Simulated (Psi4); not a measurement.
**SnH3O2 (SMILES [OH][SnH][OH]) at UM06-2X/def2-SVPD (core potential)**

What is the vertical electron affinity of SnH3O2 at UM06-2X/def2-SVPD (core potential)? 

Program for the calculation: Psi4 1.11.

5 further runs of the same task are left out: 3 that didn't finish, 2 set aside as unsound or not needed.

**1. The system as given**

The species is SnH3O2 (6 atoms), meant as a doublet with charge 0. SMILES: `[OH][SnH][OH]`. The coordinates come from a PBE0-D4/def2-TZVP relaxation. This is one conformer, not always the lowest.

Bond lengths: O1–Sn2 1.978 Å, Sn2–O3 1.963 Å, O1–H4 0.960 Å, Sn2–H5 1.748 Å, O3–H6 0.962 Å. Angles: O1–Sn2–O3 99.7°, O1–Sn2–H5 110.6°, O3–Sn2–H5 104.3°, Sn2–O1–H4 115.0°, Sn2–O3–H6 112.0°.

**2. Energy and gradient at UM06-2X/def2-SVPD (core potential)**

run.py reads:

```python
import psi4

psi4.set_memory('2200 MB')
psi4.set_num_threads(1)
psi4.core.set_output_file('h3o2sn.out', False)

molecule = psi4.geometry("""
0 2
O     -2.35894512    -1.29389548    -0.44106208
Sn     0.78801579     0.57164215    -1.20866883
O      2.67188377    -0.07237651     1.92128455
H     -3.49977278    -1.48041145    -1.83983735
H      0.24301878     3.82877410    -1.17975602
H      2.23497909    -1.67429735     2.66092336
units bohr
symmetry c1
""")

psi4.set_options({
    'reference': 'uks',
    'puream': True,
    'e_convergence': 1e-09,
    'd_convergence': 1e-08,
    'scf_type': 'pk',
    'dft_radial_points': 99,
    'dft_spherical_points': 590,
    'maxiter': 100,
})

e, wfn = psi4.gradient("m06-2x/def2-SVPD", return_wfn=True)
print('gradient / Eh bohr^-1')
print(e.np.round(6))
print(f'energy = {wfn.energy():.10f} Eh')
for k, v in sorted(psi4.core.scalar_variables().items()):
    print(f'{k:45s} {v:18.10f}')
```

On the command line:

```sh
$ python run.py
```

h3o2sn.out:

```text
gradient() will perform analytic gradient computation.

   => Loading Basis Set <=

    Name: DEF2-SVPD
    Role: ORBITAL
    Keyword: BASIS

    !!!  WARNING: ECP capability is in beta. Please check occupations closely.  !!!

         ---------------------------------------------------------
                                   SCF
                              UKS Reference
                        1 Threads,   2098 MiB Core
         ---------------------------------------------------------

  ==> Geometry <==

    Molecular point group: c1
    Full point group: C1

    Geometry (in Bohr), charge = 0, multiplicity = 2:

       Center              X                  Y                   Z               Mass
    ------------   -----------------  -----------------  -----------------  -----------------
         O           -2.994520520814    -1.599656275795     0.343930342735    15.994914619570
         SN           0.152440389186     0.265881354205    -0.423676407265   119.902201630000
         O            2.036308369186    -0.378137305795     2.706276972735    15.994914619570
         H           -4.135348180814    -1.786172245795    -1.054844927265     1.007825032230
         H           -0.392556620814     3.523013304205    -0.394763597265     1.007825032230
         H            1.599403689186    -1.980058145795     3.445915782735     1.007825032230

  Running in c1 symmetry.

  Rotational constants: A =      0.34900  B =      0.20477  C =      0.13411 [cm^-1]
  Rotational constants: A =  10462.70943  B =   6138.82233  C =   4020.52490 [MHz]
  Nuclear repulsion =  136.297544404421785

  Charge       = 0
  Multiplicity = 2
  Electrons    = 41
  Nalpha       = 21
  Nbeta        = 20

  ==> Algorithm <==

  SCF Algorithm Type is PK.
  DIIS enabled.
  MOM disabled.
  Fractional occupation disabled.
  Guess Type is SAD.
  Energy threshold   = 1.00e-09
  Density threshold  = 1.00e-08
  Integral threshold = 1.00e-12

  ==> Primary Basis <==

  Basis Set: DEF2-SVPD
    Blend: DEF2-SVPD
    Number of shells: 42
    Number of basis functions: 102
    Number of Cartesian functions: 109
    Spherical Harmonics?: true
    Max angular momentum: 2

  Core potential: DEF2-SVPD
    Number of shells: 4
    Number of ECP primitives: 18
    Number of ECP core electrons: 28
    Max angular momentum: 3

  ==> DFT Potential <==

   => LibXC <=

    Version 7.1.2

   => Composite Functional: M06-2X <=

    Deriv               =              1
    GGA                 =           TRUE
    Meta                =           TRUE

    Exchange Hybrid     =           TRUE
    MP2 Hybrid          =          FALSE

   => Exchange Functionals <=

    1.0000   XC_HYB_MGGA_X_M06_2X

   => Exact (HF) Exchange <=

    0.5400               HF

   => Correlation Functionals <=

    1.0000   XC_MGGA_C_M06_2X

   => LibXC Density Thresholds  <==

    XC_MGGA_C_M06_2X:  1.00E-12
    XC_HYB_MGGA_X_M06_2X:  1.00E-15

   => Molecular Quadrature <=

    Radial Scheme          =       TREUTLER
    Pruning Scheme         =           NONE
    Nuclear Scheme         =       TREUTLER

    Blocking Scheme        =         OCTREE
    BS radius alpha        =              1
    Pruning alpha          =              1
    Radial Points          =             99
    Spherical Points       =            590
    Total Points           =         337524
    Total Blocks           =           2463
    Max Points             =            256
    Max Functions          =            101
    Weights Tolerance      =       1.00E-15

  ==> Integral Setup <==

  Using in-core PK algorithm.
   Calculation information:
      Number of atoms:                   6
      Number of AO shells:              42
      Number of primitives:             73
      Number of atomic orbitals:       109
      Number of basis functions:       102

      Integral cutoff                 1.00e-12
      Number of threads:                 1

  Performing in-core PK
  Using 27599262 doubles for integral storage.
  We computed 399401 shell quartets total.
  Whereas there are 408156 unique shell quartets.

  ==> DiskJK: Disk-Based J/K Matrices <==

    J tasked:                  Yes
    K tasked:                  Yes
    wK tasked:                  No
    Memory [MiB]:              825
    Schwarz Cutoff:          1E-12

  Cached 33.3% of DFT collocation blocks in 0.702 [GiB].

  Minimum eigenvalue in the overlap matrix is 6.6374407585E-04.
  Reciprocal condition number of the overlap matrix is 9.7095834275E-05.
    Using symmetric orthogonalization.

  ==> Pre-Iterations <==

  SCF Guess: Superposition of Atomic Densities via on-the-fly atomic UHF (no occupation information).

   -------------------------
    Irrep   Nso     Nmo
   -------------------------
     A        102     102
   -------------------------
    Total     102     102
   -------------------------

  ==> Iterations <==

                        Total Energy        Delta E     RMS |[F,P]|

   @UKS iter SAD:  -364.58624288437636   -3.64586e+02   0.00000e+00
   @UKS iter   1:  -365.90850998558642   -1.32227e+00   9.55678e-03 ADIIS/DIIS
   @UKS iter   2:  -365.33205508723120    5.76455e-01   1.47661e-02 ADIIS/DIIS
   @UKS iter   3:  -366.30470080820828   -9.72646e-01   1.18735e-03 ADIIS/DIIS
   @UKS iter   4:  -366.31115972300154   -6.45891e-03   3.19663e-04 ADIIS/DIIS
   @UKS iter   5:  -366.31169030050813   -5.30578e-04   1.74060e-04 ADIIS/DIIS
   @UKS iter   6:  -366.31182746864908   -1.37168e-04   6.20314e-05 DIIS
   @UKS iter   7:  -366.31185925501001   -3.17864e-05   1.12584e-05 DIIS
   @UKS iter   8:  -366.31186238639003   -3.13138e-06   4.04385e-06 DIIS
   @UKS iter   9:  -366.31186278944108   -4.03051e-07   1.47963e-06 DIIS
   @UKS iter  10:  -366.31186285754984   -6.81088e-08   5.15060e-07 DIIS
   @UKS iter  11:  -366.31186286587382   -8.32398e-09   1.49849e-07 DIIS
   @UKS iter  12:  -366.31186286652365   -6.49834e-10   4.53724e-08 DIIS
   @UKS iter  13:  -366.31186286657930   -5.56497e-11   1.65492e-08 DIIS
   @UKS iter  14:  -366.31186286658573   -6.42331e-12   6.82034e-09 DIIS
  Energy and wave function converged.

  ==> Post-Iterations <==

   Electrons on quadrature grid:
      Nalpha   =   21.0000003779 ; deviation = 3.779e-07
      Nbeta    =   20.0000003523 ; deviation = 3.523e-07
      Ntotal   =   41.0000007303 ; deviation = 7.303e-07

   @Spin Contamination Metric:   6.655822188E-03
   @S^2 Expected:                7.500000000E-01
   @S^2 Observed:                7.566558222E-01
   @S   Expected:                5.000000000E-01
   @S   Observed:                5.000000000E-01

    Orbital Energies [Eh]
    ---------------------

    Alpha Occupied:

       1A    -19.633934     2A    -19.628761     3A     -5.352204
       4A     -3.667927     5A     -3.666287     6A     -3.664336
       7A     -1.198070     8A     -1.187731     9A     -1.178585
      10A     -1.176552    11A     -1.175558    12A     -1.073341
      13A     -1.050061    14A     -0.606645    15A     -0.547430
      16A     -0.487612    17A     -0.431654    18A     -0.417332
      19A     -0.396675    20A     -0.390658    21A     -0.280739

    Alpha Virtual:

      22A      0.004785    23A      0.017299    24A      0.034544
      25A      0.063518    26A      0.081934    27A      0.101853
      28A      0.110011    29A      0.115838    30A      0.128472
      31A      0.146986    32A      0.148605    33A      0.160349
      34A      0.182064    35A      0.188161    36A      0.203635
      37A      0.221029    38A      0.230883    39A      0.242817
      40A      0.282449    41A      0.296943    42A      0.310033
      43A      0.325094    44A      0.332328    45A      0.343391
      46A      0.362816    47A      0.378868    48A      0.398066
      49A      0.417271    50A      0.430029    51A      0.445816
      52A      0.451896    53A      0.472069    54A      0.501103
      55A      0.503788    56A      0.568049    57A      0.584548
      58A      0.602919    59A      0.620048    60A      0.653069
      61A      0.680138    62A      0.706365    63A      0.713764
      64A      0.726445    65A      0.750274    66A      0.790530
      67A      0.811706    68A      0.829353    69A      0.921741
      70A      1.079268    71A      1.140532    72A      1.256408
      73A      1.281401    74A      1.393669    75A      1.468688
      76A      1.630340    77A      1.657207    78A      1.697529
      79A      1.731908    80A      1.754500    81A      1.769242
      82A      1.818090    83A      1.856382    84A      1.935667
      85A      1.990476    86A      2.032048    87A      2.362066
      88A      2.373899    89A      2.916279    90A      2.928093
      91A      2.938612    92A      2.972994    93A      3.092956
      94A      3.101981    95A      3.103203    96A      3.112968
      97A      3.908485    98A      3.923253    99A     15.075117
     100A     15.983571   101A     16.065604   102A     52.308148

    Beta Occupied:

       1A    -19.631248     2A    -19.626294     3A     -5.349481
       4A     -3.665361     5A     -3.663510     6A     -3.663137
       7A     -1.194459     8A     -1.183450     9A     -1.173261
      10A     -1.173082    11A     -1.172397    12A     -1.065388
      13A     -1.042798    14A     -0.592610    15A     -0.542997
      16A     -0.467331    17A     -0.413275    18A     -0.398293
      19A     -0.382732    20A     -0.376559

    Beta Virtual:

      21A     -0.112475    22A     -0.001315    23A      0.012053
      24A      0.018796    25A      0.043356    26A      0.077045
      27A      0.081633    28A      0.087372    29A      0.103452
      30A      0.120061    31A      0.138109    32A      0.144681
      33A      0.155478    34A      0.170680    35A      0.188551
      36A      0.196439    37A      0.202114    38A      0.221905
      39A      0.238743    40A      0.277220    41A      0.291389
      42A      0.300695    43A      0.319184    44A      0.323007
      45A      0.333670    46A      0.356371    47A      0.371901
      48A      0.392857    49A      0.407819    50A      0.414534
      51A      0.442099    52A      0.448040    53A      0.463637
      54A      0.495845    55A      0.502417    56A      0.565345
      57A      0.583498    58A      0.604251    59A      0.617560
      60A      0.652844    61A      0.679722    62A      0.702882
      63A      0.708604    64A      0.726652    65A      0.743850
      66A      0.786905    67A      0.809487    68A      0.828964
      69A      0.940223    70A      1.079092    71A      1.141827
      72A      1.260589    73A      1.285488    74A      1.395568
      75A      1.471182    76A      1.633022    77A      1.658976
      78A      1.699168    79A      1.729552    80A      1.753774
      81A      1.768916    82A      1.818024    83A      1.856242
      84A      1.929841    85A      1.991190    86A      2.027584
      87A      2.363809    88A      2.375310    89A      2.920937
      90A      2.931938    91A      2.943945    92A      2.978163
      93A      3.095507    94A      3.104444    95A      3.106850
      96A      3.114002    97A      3.910558    98A      3.925329
      99A     15.078108   100A     15.984707   101A     16.066604
     102A     52.308332

    Final Occupation by Irrep:
              A
    DOCC [    20 ]
    SOCC [     1 ]
    NA   [    21 ]
    NB   [    20 ]

  @UKS Final Energy:  -366.31186286658573

   => Energetics <=

    Nuclear Repulsion Energy =            136.2975444044217852
    One-Electron Energy =                -856.8114625926407371
    Two-Electron Energy =                 371.7578716644325709
    DFT Exchange-Correlation Energy =     -17.5558163427994138
    Empirical Dispersion Energy =           0.0000000000000000
    VV10 Nonlocal Energy =                  0.0000000000000000
    Total Energy =                       -366.3118628665857273

  UHF NO Occupations:
  HONO-2 :   19  A 1.9991721
  HONO-1 :   20  A 1.9983040
  HONO-0 :   21  A 1.0000000
  LUNO+0 :   22  A 0.0016960
  LUNO+1 :   23  A 0.0008279
  LUNO+2 :   24  A 0.0006457
  LUNO+3 :   25  A 0.0000582

Computation Completed

Properties will be evaluated at   0.000000,   0.000000,   0.000000 [a0]

Properties computed using the SCF density matrix

 Multipole Moments:

 ------------------------------------------------------------------------------------
     Multipole            Electronic (a.u.)      Nuclear  (a.u.)        Total (a.u.)
 ------------------------------------------------------------------------------------

 L = 1.  Multiply by 2.5417464519 to convert [e a0] to [Debye]
 Dipole X            :          7.0655249           -7.2405098           -0.1749849
 Dipole Y            :         10.1083318          -10.2161759           -0.1078441
 Dipole Z            :        -18.1394858           17.0770848           -1.0624010
 Magnitude           :                                                    1.0821025

 ------------------------------------------------------------------------------------

	total time  =         66 seconds =       1.10 minutes

         ------------------------------------------------------------
                                   SCF GRAD
         ------------------------------------------------------------

  ==> Geometry <==

    Molecular point group: c1
    Full point group: C1

    Geometry (in Bohr), charge = 0, multiplicity = 2:

       Center              X                  Y                   Z               Mass
    ------------   -----------------  -----------------  -----------------  -----------------
         O           -2.994520520814    -1.599656275795     0.343930342735    15.994914619570
         SN           0.152440389186     0.265881354205    -0.423676407265   119.902201630000
         O            2.036308369186    -0.378137305795     2.706276972735    15.994914619570
         H           -4.135348180814    -1.786172245795    -1.054844927265     1.007825032230
         H           -0.392556620814     3.523013304205    -0.394763597265     1.007825032230
         H            1.599403689186    -1.980058145795     3.445915782735     1.007825032230

  Nuclear repulsion =  136.297544404421785

  ==> Basis Set <==

  Basis Set: DEF2-SVPD
    Blend: DEF2-SVPD
    Number of shells: 42
    Number of basis functions: 102
    Number of Cartesian functions: 109
    Spherical Harmonics?: true
    Max angular momentum: 2

  Core potential: DEF2-SVPD
    Number of shells: 4
    Number of ECP primitives: 18
    Number of ECP core electrons: 28
    Max angular momentum: 3

  ==> DirectJKGrad: Integral-Direct SCF Gradients <==

    Gradient:                    1
    J tasked:                  Yes
    K tasked:                  Yes
    wK tasked:                  No
    Integrals threads:           1
    Schwarz Cutoff:          1E-12

  ==> DFT Potential <==

   => LibXC <=

    Version 7.1.2

   => Composite Functional: M06-2X <=

    Deriv               =              1
    GGA                 =           TRUE
    Meta                =           TRUE

    Exchange Hybrid     =           TRUE
    MP2 Hybrid          =          FALSE

   => Exchange Functionals <=

    1.0000   XC_HYB_MGGA_X_M06_2X

   => Exact (HF) Exchange <=

    0.5400               HF

   => Correlation Functionals <=

    1.0000   XC_MGGA_C_M06_2X

   => LibXC Density Thresholds  <==

    XC_MGGA_C_M06_2X:  1.00E-12
    XC_HYB_MGGA_X_M06_2X:  1.00E-15

   => Molecular Quadrature <=

    Radial Scheme          =       TREUTLER
    Pruning Scheme         =           NONE
    Nuclear Scheme         =       TREUTLER

    Blocking Scheme        =         OCTREE
    BS radius alpha        =              1
    Pruning alpha          =              1
    Radial Points          =             99
    Spherical Points       =            590
    Total Points           =         337524
    Total Blocks           =           2463
    Max Points             =            256
    Max Functions          =            101
    Weights Tolerance      =       1.00E-15

  -Total Gradient:
     Atom            X                  Y                   Z
    ------   -----------------  -----------------  -----------------
       1        0.008454483452     0.004902612175    -0.000541057244
       2       -0.005082498987    -0.010357010595     0.013443609755
       3       -0.005386920255     0.003362162910    -0.009458865450
       4        0.003281690707     0.001860390295    -0.000768444187
       5        0.000297772561    -0.000889464875     0.000513832623
       6       -0.001384256101     0.001189286300    -0.003362036995

	total time  =         11 seconds =       0.18 minutes
```

On the terminal:

```text
gradient / Eh bohr^-1
[[ 0.008454  0.004903 -0.000541]
 [-0.005082 -0.010357  0.013444]
 [-0.005387  0.003362 -0.009459]
 [ 0.003282  0.00186  -0.000768]
 [ 0.000298 -0.000889  0.000514]
 [-0.001384  0.001189 -0.003362]]
energy = -366.3118628666 Eh
CURRENT ENERGY                                   -366.3118628666
CURRENT REFERENCE ENERGY                         -366.3118628666
DD SOLVATION ENERGY                                 0.0000000000
DFT FUNCTIONAL TOTAL ENERGY                      -366.3118628666
DFT TOTAL ENERGY                                 -366.3118628666
DFT VV10 ENERGY                                     0.0000000000
DFT XC ENERGY                                     -17.5558163428
GRID ELECTRONS ALPHA                               21.0000003779
GRID ELECTRONS BETA                                20.0000003523
GRID ELECTRONS TOTAL                               41.0000007303
NUCLEAR REPULSION ENERGY                          136.2975444044
ONE-ELECTRON ENERGY                              -856.8114625926
PCM POLARIZATION ENERGY                             0.0000000000
PE ENERGY                                           0.0000000000
SCF ITERATION ENERGY                             -366.3118628666
SCF ITERATIONS                                     14.0000000000
SCF TOTAL ENERGY                                 -366.3118628666
TWO-ELECTRON ENERGY                               371.7578716644
XC GRID RADIAL POINTS                              99.0000000000
XC GRID SPHERICAL POINTS                          590.0000000000
XC GRID TOTAL POINTS                           337524.0000000000
```

It took 79 s on 1 thread of AMD EPYC 7R43 (Zen 3), shared host; peak memory 1.1 GiB.

[end of part 1 of 2]
